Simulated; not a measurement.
**Ti4C3: a closer look at a trial structure**

Aim: for this structure of Ti4C3, see whether it has a gap, which orbitals make up the states near it and how charge is shared, tighten the relaxation, test it by its phonons and get its elastic tensor.

Method: DFT PBE, scalar-relativistic, plane waves, PAW.

### Step 1. The system as given

It takes space group Pm-3m (No. 221, cubic). The conventional cell has a = 4.310 Å, b = 4.310 Å, c = 4.310 Å, α = 90.00°, β = 90.00°, γ = 90.00°. Around Ti (site symmetry 4/mmm) lie 4 C at 2.16 Å. Ti (site symmetry m-3m) has 6 C at 2.16 Å as nearest neighbours. C (site symmetry 4/mmm) is surrounded by 6 Ti at 2.16 Å.

Coordinates:

```cif
data_structure
_symmetry_space_group_name_H-M 'P 1'
_symmetry_Int_Tables_number 1
_cell_length_a 4.3102
_cell_length_b 4.3102
_cell_length_c 4.3102
_cell_angle_alpha 90.000
_cell_angle_beta 90.000
_cell_angle_gamma 90.000
_cell_volume 80.08
loop_
_atom_site_label
_atom_site_type_symbol
_atom_site_fract_x
_atom_site_fract_y
_atom_site_fract_z
_atom_site_occupancy
Ti1 Ti 0.50000 0.00000 0.00000 1
Ti2 Ti 0.00000 0.50000 0.00000 1
Ti3 Ti 0.00000 0.00000 0.50000 1
Ti4 Ti 0.50000 0.50000 0.50000 1
C1 C 0.00000 0.50000 0.50000 1
C2 C 0.50000 0.00000 0.50000 1
C3 C 0.50000 0.50000 0.00000 1
```

The cell was relaxed beforehand at this level, from a generated guess; it needn't be the stable form of this composition. At a tolerance of 0.05 Å it has space group Pm-3m (No. 221); it has 11.44 Å³/atom, an uncorrected energy of -0.70 eV/atom over the elements.

### Step 2. Electronic structure at the relaxed geometry

input.yaml reads:

```yaml
crystal:
  lattice:
    - [4.3102352073, 0.0, 0.0]
    - [0.0, 4.3102352073, 0.0]
    - [0.0, 0.0, 4.3102352073]
  atoms:
    - { symbol: Ti, position: [0.5, 0.0, 0.0] }
    - { symbol: Ti, position: [0.0, 0.5, 0.0] }
    - { symbol: Ti, position: [0.0, 0.0, 0.5] }
    - { symbol: Ti, position: [0.5, 0.5, 0.5] }
    - { symbol: C, position: [0.0, 0.5, 0.5] }
    - { symbol: C, position: [0.5, 0.0, 0.5] }
    - { symbol: C, position: [0.5, 0.5, 0.0] }
basis:
  ecutwfc: 420
kpoints:
  mp_grid: { grid: [10, 10, 10] }
  band_path:
    path:
      - [[0.0, 0.0, 0.0], [0.0, 0.5, 0.0], [0.5, 0.5, 0.0], [0.0, 0.0, 0.0], [0.5, 0.5, 0.5], [0.0, 0.5, 0.0]]
      - [[0.5, 0.5, 0.5], [0.5, 0.5, 0.0]]
    npoints: 14
hamiltonian:
  xc: pbe
scf:
  occupations: { method: gaussian, width: 0.1 }
  n_extra_bands: 17
output:
  forces: true
  stress: true
  eigenvalues: true
  populations: true
  dos: { projected: true, de: 0.02, nscf_kmesh: { grid: [12, 12, 12] } }
  bader: true
  write_density: true
  write_potential: true
  elf: true
  volumetric_format: npy
```

The run is started by

```console
dft run input.yaml --threads 1 --pin off --max-ram 2048MiB --backend cpu --events-out ev --progress --plain --runs-dir out
```

The program printed:

```text
Warning: RAYON_NUM_THREADS=1 ignored (pool sized by the plan → 1); use --threads N
scf.n_extra_bands = 17 over 30 filled bands (N_el = 60.0): the run solves 47 bands
Engine: dft, x86_64-unknown-linux-gnu
Pseudopotentials: kind: paw
Pseudopotential: Ti, paw, valence charge 12, recommended cutoff 420 eV (normal), Ti.paw
Pseudopotential: C, paw, valence charge 4, recommended cutoff 420 eV (normal), C.paw
Functional definition: PBE
  parameter kappa = 0.804
  parameter beta = 0.06672455060314922
  exchange = pbe_x(kappa = kappa, mu = beta*pi^2/3)
  correlation = pbe_c(beta = beta)
Crystal: 7 atoms, lattice volume = 80.076 Å³
Basis set: ecut = 420 eV, 1551 PW (Γ), exchange–correlation on 60×60×60 points (8 copies of the dense FFT grid, shifted against one another)
Bands: 47, of which v1, the nominal top of the filled ones, is band 30 counted from 1 (29 counted from 0)
Symmetry: 48 space group operations
Space group: Pm-3m (ITA 221), of the structure as read, at distance tolerance 4.3e-5 Å
k-points: 56 of 1000
Non-local potential: Ti, projectors of the file, l = 0: 3, l = 1: 2, l = 2: 3, l = 3: 1
Non-local potential: C, projectors of the file, l = 0: 2, l = 1: 2, l = 2: 1
PAW form: soft (Blöchl's): semilocal exchange-correlation on the pseudo side does not see the compensation charge
PAW one-centre angular grid: Ti, 590 points (default); XC on 64 Gauss nodes
PAW one-centre angular grid: C, 110 points (default); XC on 64 Gauss nodes
Initial density: superposition of atomic densities (neutral atoms: chi_scale 0, normalization atom), corrected by the library's trained network
Initial wavefunctions: pseudopotential atomic-orbital guess
Functional: x = pbe(κ = 0.804, μ = 0.2195149727645171), c = pbe(β = 0.06672455060314922)
SCF iter   1: F=—  HF=-10756.443463 eV  |F-HF|=—  |Δ(HF+E_count)|=         —  Δρ=8.36e-3  dr2=4.23e-2  ethr=1.77e-3  ⟨swp⟩=5.2  Hψ=9061  notcnv=0  defer=17
preconditioner: auto → Kerker (q_TF=auto, 2.600 Å⁻¹)  [metal: Δε(μ)=0.029 eV  Ē_g=7.444 eV  σ=0.100 eV  W_gap=0.16  n_scr=26 (ndim 8)  ℏωp=22.0 eV  f_vac=0.000  D(μ)=1.86/eV (n_scr^D=6)]
SCF iter   2: F=—  HF=-10756.439584 eV  |F-HF|=—  |Δ(HF+E_count)|=   3.88e-3  Δρ=5.13e-3  dr2=2.01e-2  ethr=7.05e-5  ⟨swp⟩=1.0  Hψ=3080  notcnv=0  defer=37
SCF iter   3: F=—  HF=-10756.435902 eV  |F-HF|=—  |Δ(HF+E_count)|=   3.68e-3  Δρ=7.01e-4  dr2=6.57e-4  ethr=3.36e-5  ⟨swp⟩=2.0  Hψ=2490  notcnv=0  defer=37
SCF iter   4: F=—  HF=-10756.435732 eV  |F-HF|=—  |Δ(HF+E_count)|=   1.70e-4  Δρ=1.71e-4  dr2=3.19e-5  ethr=1.10e-6  ⟨swp⟩=2.0  Hψ=2509  notcnv=0  defer=37
SCF iter   5: F=—  HF=-10756.435517 eV  |F-HF|=—  |Δ(HF+E_count)|=   2.14e-4  Δρ=5.00e-5  dr2=1.62e-6  ethr=5.31e-8  ⟨swp⟩=2.3  Hψ=3032  notcnv=0  defer=37
SCF iter   6: F=-10756.435518 eV  HF=-10756.435518 eV  |F-HF|=1.28e-8  |Δ(HF+E_count)|=   2.34e-7  Δρ=7.59e-6  dr2=2.68e-8  ethr=1.67e-10  ⟨swp⟩=9.3  Hψ=15220  notcnv=0
SCF 1 converged in 6 iterations: F = -10756.435518 eV  dr2 = 2.68e-8
NSCF: frozen V_eff on 86 k-points
NSCF: frozen V_eff on 84 k-points
SCF converged after 6 iterations
Free energy (F): -10756.435518 eV
Harris-Foulkes:  -10756.435518 eV  (|F-HF|=1.28e-8)
Internal energy: -10756.426428 eV  (E = F + TS)
E sigma→0 (E₀):  -10756.430973 eV
Entropy (-TS):   -0.009089 eV (-1.298 meV/atom)
Fermi energy:    14.176488 eV
--- Per-component energies (eV) ---
  E_band       = -516.430556
  E_kinetic    = 1358.000417
  E_local      = -3270.306122  (includes V_loc(G=0)·N_el)
  E_nonlocal   = 103.869100
  E_hartree    = 1330.838368
  E_xc         = -539.230518
  E_vxc        = -673.579115  (∫ρ·V_xc dr)
  E_paw        = -4483.119191  (= ΣΔE_a)
  E_vpaw       = -696.090671  (= ΣTr[D̂ρ^β])
  E_aug_tail   = 0.000594  (compensation charges beyond the density's cutoff)
  E_ewald      = -5256.479077
  E_smearing   = -0.009089  (= −TS)
  E_closure    = 0.000000  (closes the sum)
  Σ components = -10756.435518   (vs F -10756.435518, Δ=0.00e0)
--- Forces (eV/Å), atoms counted from 1 ---
  atom   1  Ti    -0.00000000    -0.00000000    -0.00000000
  atom   2  Ti     0.00000000    -0.00000000    -0.00000000
  atom   3  Ti     0.00000000     0.00000000    -0.00000000
  atom   4  Ti     0.00000000     0.00000000     0.00000000
  atom   5  C      0.00000000     0.00000000     0.00000000
  atom   6  C     -0.00000000    -0.00000000     0.00000000
  atom   7  C      0.00000000    -0.00000000     0.00000000
  max |Σ_I F_I| component: 1.23e-28 eV/Å
--- Stress (GPa, compression-positive) ---
        0.000470       0.000000       0.000000
       -0.000000       0.000470       0.000000
        0.000000       0.000000       0.000470
  P = ⅓ Tr σ = 0.0005 GPa (0.005 kbar)
--- Band table (eV; the first three rows and the last of 56) ---
  k-point 0: bands = ["-42.6266", "-42.5431", "-42.5431", "-42.4234", "-19.0788", "-19.0788", "-19.0788", "-18.8179", "-18.8179", "-18.8179", "-18.7950", "-18.7950", "-18.7950", "-18.6105", "-18.6105", "-18.6105", "1.9063", "3.7838", "3.7838", "11.0515", "11.0515", "11.0515", "11.2724", "12.4119", "12.4119", "12.4119", "13.9296", "13.9296", "13.9296", "14.7275", "14.7275", "14.7275", "14.9771", "14.9771", "14.9771", "15.8234", "15.8234", "16.6892", "16.9065", "16.9065", "17.4498", "17.4498", "17.4498", "17.5612", "17.5612", "17.5612", "19.9460"]
  k-point 1: bands = ["-42.6245", "-42.5447", "-42.5431", "-42.4239", "-19.0724", "-19.0724", "-19.0692", "-18.8203", "-18.8203", "-18.8187", "-18.7964", "-18.7953", "-18.7953", "-18.6214", "-18.6144", "-18.6144", "1.9781", "3.7979", "3.8353", "10.8235", "11.0307", "11.0307", "11.4183", "12.2911", "12.2911", "12.4574", "13.5313", "14.0464", "14.0464", "14.1831", "14.4720", "14.4720", "14.6556", "15.3284", "15.3284", "15.8459", "16.3128", "16.7748", "17.1066", "17.1505", "17.4354", "17.4354", "17.4501", "17.5615", "17.5900", "17.5900", "19.9323"]
  k-point 2: bands = ["-42.6183", "-42.5494", "-42.5431", "-42.4254", "-19.0539", "-19.0539", "-19.0412", "-18.8345", "-18.8345", "-18.8206", "-18.8009", "-18.7889", "-18.7889", "-18.6517", "-18.6255", "-18.6255", "2.1840", "3.8209", "3.9764", "10.4364", "10.9767", "10.9767", "11.6258", "12.0486", "12.0486", "12.5915", "12.7337", "13.1151", "13.9891", "13.9891", "14.4533", "14.5418", "14.5418", "15.8103", "15.8103", "15.9095", "16.3150", "16.7224", "17.3928", "17.3928", "17.4510", "17.5621", "17.6655", "17.6655", "17.8122", "17.8577", "19.8856"]
  k-point 55: bands = ["-42.5672", "-42.5672", "-42.5672", "-42.4338", "-19.1336", "-19.1336", "-19.1336", "-19.1248", "-18.7560", "-18.7560", "-18.6913", "-18.6913", "-18.6913", "-18.6159", "-18.6159", "-18.6159", "5.0514", "5.0514", "5.0514", "8.0710", "8.6442", "8.6442", "8.6442", "10.9969", "10.9969", "10.9969", "11.0385", "11.0385", "14.2066", "14.2066", "14.2066", "14.2512", "16.8747", "16.8747", "16.8747", "16.9092", "16.9092", "17.0748", "17.0748", "17.0748", "18.1310", "18.8339", "18.8339", "18.8339", "22.2329", "22.2329", "22.2329"]
--- Löwdin populations: 7 sites ---
  site symbol       q [e]
     0     Ti     11.3151
     1     Ti     11.3151
     2     Ti     11.3151
     3     Ti     11.2088
     4      C      4.8323
     5      C      4.8323
     6      C      4.8323
  spilling = 0.005819 (of n_electrons = 60.000000)
--- Bader charges: 7 sites ---
  site symbol  charge [e]  shift [e] shared [e]
     0     Ti      1.2929     0.0004     1.2835
     1     Ti      1.2929     0.0004     1.2835
     2     Ti      1.2929     0.0004     1.2835
     3     Ti      1.6988     0.0007     1.6988
     4      C     -1.8497     0.0007    -1.8497
     5      C     -1.8497     0.0007    -1.8497
     6      C     -1.8497     0.0007    -1.8497
  maxima off the nuclei: 1, with 0.0282 electrons
  on the straight line to a nucleus their density falls by 9.4e-4 of itself; PAW files or a low cutoff
  can make one that falls by little (a run on other files and one at a higher cutoff tell): if they did, read the shared
  charge, to which what the maxima have on the atom's side is counted
  estimated error of the sums over rays = 4.5e-4 e
```

It took 2.3 min on 1 thread of Intel Xeon Platinum 8259CL at 2.50GHz (Skylake/Cascade Lake), shared host; peak memory 0.54 GiB.

By site:

```tsv
atom	Löwdin electrons	Bader charge (e)	Bader volume (Å³)
Ti1	11.32	+1.29	11.1
Ti2	11.32	+1.29	11.1
Ti3	11.32	+1.29	11.1
Ti4	11.21	+1.70	7.9
C5	4.83	-1.85	12.9
C6	4.83	-1.85	12.9
C7	4.83	-1.85	12.9
```

The Löwdin counts miss 0.35 of the 60 electrons, which the atomic orbitals do not span, so they are no charges.

bands.tsv at the labelled points (eV, zero at the Fermi level; the bands nearest the Fermi level):

| point | band 27 | band 28 | band 29 | band 30 | band 31 | band 32 | band 33 | band 34 |
| --- | --- | --- | --- | --- | --- | --- | --- | --- |
| Γ | -0.25 | -0.25 | -0.25 | 0.55 | 0.55 | 0.55 | 0.80 | 0.80 |
| X | -1.72 | -0.82 | -0.66 | -0.61 | -0.61 | 1.00 | 1.00 | 1.39 |
| M | -2.84 | -2.79 | -0.88 | -0.50 | 0.52 | 0.52 | 1.93 | 1.94 |
| Γ | -0.25 | -0.25 | -0.25 | 0.55 | 0.55 | 0.55 | 0.80 | 0.80 |
| R | -3.14 | -3.14 | 0.03 | 0.03 | 0.03 | 0.07 | 2.70 | 2.70 |
| X | -1.72 | -0.82 | -0.66 | -0.61 | -0.61 | 1.00 | 1.00 | 1.39 |
| R | -3.14 | -3.14 | 0.03 | 0.03 | 0.03 | 0.07 | 2.70 | 2.70 |
| M | -2.84 | -2.79 | -0.88 | -0.50 | 0.52 | 0.52 | 1.93 | 1.94 |

Counts of states by energy window (eV from the Fermi level), total and by projection:

```
from  to  total  Ti 3d  C 2p
  -8  -7   0.00   0.00  0.00
  -7  -6   0.00   0.00  0.00
  -6  -5   0.83   0.25  0.41
  -5  -4   3.28   0.95  1.71
  -4  -3   5.38   1.80  3.11
  -3  -2   6.22   3.01  2.94
  -2  -1   3.41   2.08  1.00
  -1   0   2.86   2.13  0.45
   0   1   4.62   3.89  0.55
   1   2   4.05   3.54  0.38
   2   3   8.88   8.06  0.57
   3   4   7.94   6.29  1.38
   4   5   2.84   1.78  0.79
```

The solved bands begin to run out at 5.4 eV, so nothing above is shown.

A further 38 or so states lie below the table's range.

Density in a lattice plane of the grid's cell (edges 4.31 and 4.31 Å, at 0.500 of the third edge), which holds Ti and C.

Values in e/Å³, 12 rows by 12 columns:
```
 7.83  5.05  1.19  0.42  0.72  1.36  1.65  1.36  0.72  0.42  1.19  5.05
 2.13  1.19  0.37  0.27  0.42  0.73  0.93  0.73  0.42  0.27  0.37  1.19
 0.55  0.42  0.27  0.21  0.27  0.43  0.56  0.43  0.27  0.21  0.27  0.42
 0.91  0.72  0.42  0.27  0.38  1.22  2.17  1.22  0.38  0.27  0.42  0.72
 1.63  1.36  0.73  0.43  1.22  5.07  7.84  5.07  1.22  0.43  0.73  1.36
 1.66  1.65  0.93  0.56  2.17  7.84 10.12  7.84  2.17  0.56  0.93  1.65
 1.63  1.36  0.73  0.43  1.22  5.07  7.84  5.07  1.22  0.43  0.73  1.36
 0.91  0.72  0.42  0.27  0.38  1.22  2.17  1.22  0.38  0.27  0.42  0.72
 0.55  0.42  0.27  0.21  0.27  0.43  0.56  0.43  0.27  0.21  0.27  0.42
 2.13  1.19  0.37  0.27  0.42  0.73  0.93  0.73  0.42  0.27  0.37  1.19
 7.83  5.05  1.19  0.42  0.72  1.36  1.65  1.36  0.72  0.42  1.19  5.05
10.15  7.83  2.13  0.55  0.91  1.63  1.66  1.63  0.91  0.55  2.13  7.83
```
Columns run along the first of these edges and rows up along the second, over one cell in 12 and 12 even steps from the bottom left corner. Atoms in the plane (fractional): Ti at (0.00, 0.00), Ti at (0.50, 0.50), C at (0.00, 0.50), C at (0.50, 0.00).

ELF in the same plane.

Values, 12 rows by 12 columns:
```
0.43 0.60 0.34 0.28 0.75 0.69 0.45 0.69 0.75 0.28 0.34 0.60
0.50 0.34 0.11 0.24 0.63 0.76 0.77 0.76 0.63 0.24 0.11 0.34
0.31 0.28 0.24 0.21 0.25 0.30 0.33 0.30 0.25 0.21 0.24 0.28
0.75 0.75 0.63 0.25 0.12 0.36 0.53 0.36 0.12 0.25 0.63 0.75
0.44 0.69 0.76 0.30 0.36 0.61 0.44 0.61 0.36 0.30 0.76 0.69
0.01 0.45 0.77 0.33 0.53 0.44 0.00 0.44 0.53 0.33 0.77 0.45
0.44 0.69 0.76 0.30 0.36 0.61 0.44 0.61 0.36 0.30 0.76 0.69
0.75 0.75 0.63 0.25 0.12 0.36 0.53 0.36 0.12 0.25 0.63 0.75
0.31 0.28 0.24 0.21 0.25 0.30 0.33 0.30 0.25 0.21 0.24 0.28
0.50 0.34 0.11 0.24 0.63 0.76 0.77 0.76 0.63 0.24 0.11 0.34
0.43 0.60 0.34 0.28 0.75 0.69 0.45 0.69 0.75 0.28 0.34 0.60
0.00 0.43 0.50 0.31 0.75 0.44 0.01 0.44 0.75 0.31 0.50 0.43
```
Columns run along the first of these edges and rows up along the second, over one cell in 12 and 12 even steps from the bottom left corner. Atoms in the plane (fractional): Ti at (0.00, 0.00), Ti at (0.50, 0.50), C at (0.00, 0.50), C at (0.50, 0.00).

Both are smooth fields of the valence electrons: close to the nuclei they are not physical.

The highest ELF values outside the cores: 0.83 between the atoms, 2.2 Å from Ti; 0.80 in the shell around C, 0.7 Å from C.

### Step 3. Variant: symmetry.detect false, ecutrho_ratio 6, preconditioner none

input.yaml reads:

```yaml
crystal:
  lattice:
    - [4.3102352073, 0.0, 0.0]
    - [0.0, 4.3102352073, 0.0]
    - [0.0, 0.0, 4.3102352073]
  atoms:
    - { symbol: Ti, position: [0.5, 0.0, 0.0] }
    - { symbol: Ti, position: [0.0, 0.5, 0.0] }
    - { symbol: Ti, position: [0.0, 0.0, 0.5] }
    - { symbol: Ti, position: [0.5, 0.5, 0.5] }
    - { symbol: C, position: [0.0, 0.5, 0.5] }
    - { symbol: C, position: [0.5, 0.0, 0.5] }
    - { symbol: C, position: [0.5, 0.5, 0.0] }
  symmetry: { detect: false }
basis:
  ecutwfc: 420
  ecutrho_ratio: 6
kpoints:
  mp_grid: { grid: [10, 10, 10] }
hamiltonian:
  xc: pbe
scf:
  occupations: { method: gaussian, width: 0.1 }
  mixing: { preconditioner: none }
output:
  forces: true
  eigenvalues: true
  stress: true
```

The run is started by

```console
dft run input.yaml --threads 1 --pin off --max-ram 2048MiB --backend cpu --events-out ev --progress --plain --runs-dir out
```

The program printed (excerpt; [...] marks lines left out):

```text
Warning: RAYON_NUM_THREADS=1 ignored (pool sized by the plan → 1); use --threads N
[...]
[... 4 set-up lines as earlier in the session ...]
[...]
Crystal: 7 atoms, lattice volume = 80.076 Å³
Basis set: ecut = 420 eV, 1551 PW (Γ), exchange–correlation on 72×72×72 points (8 copies of the dense FFT grid, shifted against one another)
Bands: 37, of which v1, the nominal top of the filled ones, is band 30 counted from 1 (29 counted from 0)
Symmetry: 1 space group operations
k-points: 504 of 1000 (time reversal used)
[...]
SCF iter   1: F=—  HF=-10756.443079 eV  |F-HF|=—  |Δ(HF+E_count)|=         —  Δρ=8.40e-3  dr2=4.44e-2  ethr=1.77e-3  ⟨swp⟩=4.6  Hψ=71820  notcnv=0
[...]
SCF iter   9: F=-10756.435534 eV  HF=-10756.435534 eV  |F-HF|=7.49e-10  |Δ(HF+E_count)|=   6.52e-8  Δρ=5.21e-6  dr2=1.34e-8  ethr=1.67e-10  ⟨swp⟩=8.7  Hψ=72096  notcnv=0
[...]
SCF converged after 9 iterations
Free energy (F): -10756.435534 eV
[...]
E sigma→0 (E₀):  -10756.430990 eV
Entropy (-TS):   -0.009090 eV (-1.299 meV/atom)
Fermi energy:    14.176494 eV
[...]
--- Forces (eV/Å), atoms counted from 1 ---
  atom   1  Ti     0.00000002     0.00000012    -0.00000002
  atom   2  Ti     0.00000000    -0.00000012    -0.00000002
  atom   3  Ti    -0.00000001     0.00000014     0.00000003
  atom   4  Ti    -0.00000001    -0.00000014     0.00000001
  atom   5  C      0.00000002    -0.00000007     0.00000001
  atom   6  C      0.00000000     0.00000007     0.00000001
  atom   7  C     -0.00000001    -0.00000005     0.00000001
[...]
--- Stress (GPa, compression-positive) ---
        0.000474       0.000000      -0.000000
        0.000000       0.000367       0.000000
       -0.000000       0.000000       0.000395
  P = ⅓ Tr σ = 0.0004 GPa (0.004 kbar)
--- Band table (eV; the first three rows and the last of 504) ---
[...]
```

Run time: 3.4 min. Hardware: 1 thread of Intel Xeon Platinum 8259CL at 2.50GHz (Skylake/Cascade Lake), shared host; peak memory 1.3 GiB.

```tsv
run	ending	energy change	pressure (GPa)	gap (eV)	force (eV/Å)	cycles	time
step 2	converged	0	0.0	0.00	0.00	6	2.3 min
variant	converged	0.0 meV/atom	0.0	0.00	0.00	9	3.4 min
```

Changing the use of symmetry, numerical grids and mixing hardly moves the energy: 0.0 meV/atom.

### Step 4. Relaxing to 0.001 eV/Å, on the response runs' mesh and smearing

input.yaml reads:

```yaml
crystal:
  lattice:
    - [4.3102352073, 0.0, 0.0]
    - [0.0, 4.3102352073, 0.0]
    - [0.0, 0.0, 4.3102352073]
  atoms:
    - { symbol: Ti, position: [0.5, 0.0, 0.0] }
    - { symbol: Ti, position: [0.0, 0.5, 0.0] }
    - { symbol: Ti, position: [0.0, 0.0, 0.5] }
    - { symbol: Ti, position: [0.5, 0.5, 0.5] }
    - { symbol: C, position: [0.0, 0.5, 0.5] }
    - { symbol: C, position: [0.5, 0.0, 0.5] }
    - { symbol: C, position: [0.5, 0.5, 0.0] }
basis:
  ecutwfc: 420
kpoints:
  mp_grid: { grid: [10, 10, 10] }
hamiltonian:
  xc: pbe
scf:
  occupations: { method: fermi_dirac, width: 0.15 }
output:
  forces: true
  stress: true
  eigenvalues: true
relax:
  adjacent_minimum: "off"
  f_tol: 0.001
  max_steps: 60
  cell: { stress_tol: 0.01 }
```

The run is started by

```console
dft run input.yaml --threads 1 --pin off --max-ram 2048MiB --backend cpu --events-out ev --progress --plain --runs-dir out
```

The program printed (excerpt; [...] marks lines left out):

```text
Warning: RAYON_NUM_THREADS=1 ignored (pool sized by the plan → 1); use --threads N
band count auto-derived: 38 (N_el = 60.0; filled up to band 30; 37 by the electrons, moments and atoms)
[...]
[... 4 set-up lines as earlier in the session ...]
[...]
Crystal: 7 atoms, lattice volume = 80.076 Å³
Basis set: ecut = 420 eV, 1551 PW (Γ), exchange–correlation on 60×60×60 points (8 copies of the dense FFT grid, shifted against one another)
Bands: 38, of which v1, the nominal top of the filled ones, is band 30 counted from 1 (29 counted from 0)
[... 2 set-up lines as earlier in the session ...]
k-points: 56 of 1000
[...]
  P = ⅓ Tr σ = 0.0094 GPa (0.094 kbar)
--- Band table (eV; the first three rows and the last of 56) ---
[...]
--- Relaxed structure (2 steps of the walk, 2 accepted, 1 SCFs on fresh bases) ---
  F+E_penalty+E_count = -10756.51432105 eV   max|allowed force component| = 6.006e-30 eV/Å   (the final SCF, on the basis selected at the relaxed cell)
  cell:  # Å, volume = 80.1595 Å³
    - [4.3117302599584635, -6.018531076210112e-36, 4.012354050806741e-36]
    - [-6.018531076210112e-36, 4.3117302599584635, 4.012354050806741e-36]
    - [4.012354050806741e-36, 4.012354050806741e-36, 4.3117302599584635]
  atoms:
    - { symbol: Ti, position: [0.5, 2.3781975056527168e-39, -9.740058043624057e-41] }
    - { symbol: Ti, position: [-3.944723507669873e-39, 0.5, -9.740058043624057e-41] }
    - { symbol: Ti, position: [-3.376553455124788e-39, 1.4691254215807484e-39, 0.5] }
    - { symbol: Ti, position: [0.5, 0.5, 0.5] }
    - { symbol: C, position: [1.0551729547264545e-39, 0.5, 0.5] }
    - { symbol: C, position: [0.5, 7.873213585266468e-40, 0.5] }
    - { symbol: C, position: [0.5, 0.5, -3.246686014541909e-40] }
```

It took 65 s on 1 thread of Intel Xeon Platinum 8259CL at 2.50GHz (Skylake/Cascade Lake), shared host; peak memory 0.5 GiB.

Relaxation path:

```
step  energy from step 1 (eV/cell)  largest force component (eV/Å)  pressure (GPa)  volume (Å³)
   1                        0.0000                          0.0000            0.24        80.08
   2                        0.0000                          0.0000            0.01        80.16
   3                       -0.0001                          0.0000            0.01        80.16
```

Step 1 is the start. Step 3 repeats the geometry before it on a plane-wave basis chosen anew for that cell, so its energy need not be comparable with the rows above.

|  | before | after | change |
| --- | --- | --- | --- |
| a (Å) | 4.310 | 4.312 | 0.0 % |
| b (Å) | 4.310 | 4.312 | 0.0 % |
| c (Å) | 4.310 | 4.312 | 0.0 % |
| volume (Å³/atom) | 11.44 | 11.45 | +0.1 % |
| shortest distance (Å) | 2.155 | 2.156 | 0.0 % |
| space group (0.01 Å) | Pm-3m | Pm-3m | same |

Forces and stress were held to the start's 48 operations: a distortion of lower symmetry was not tested.

(Continued in part 2 of 2.)
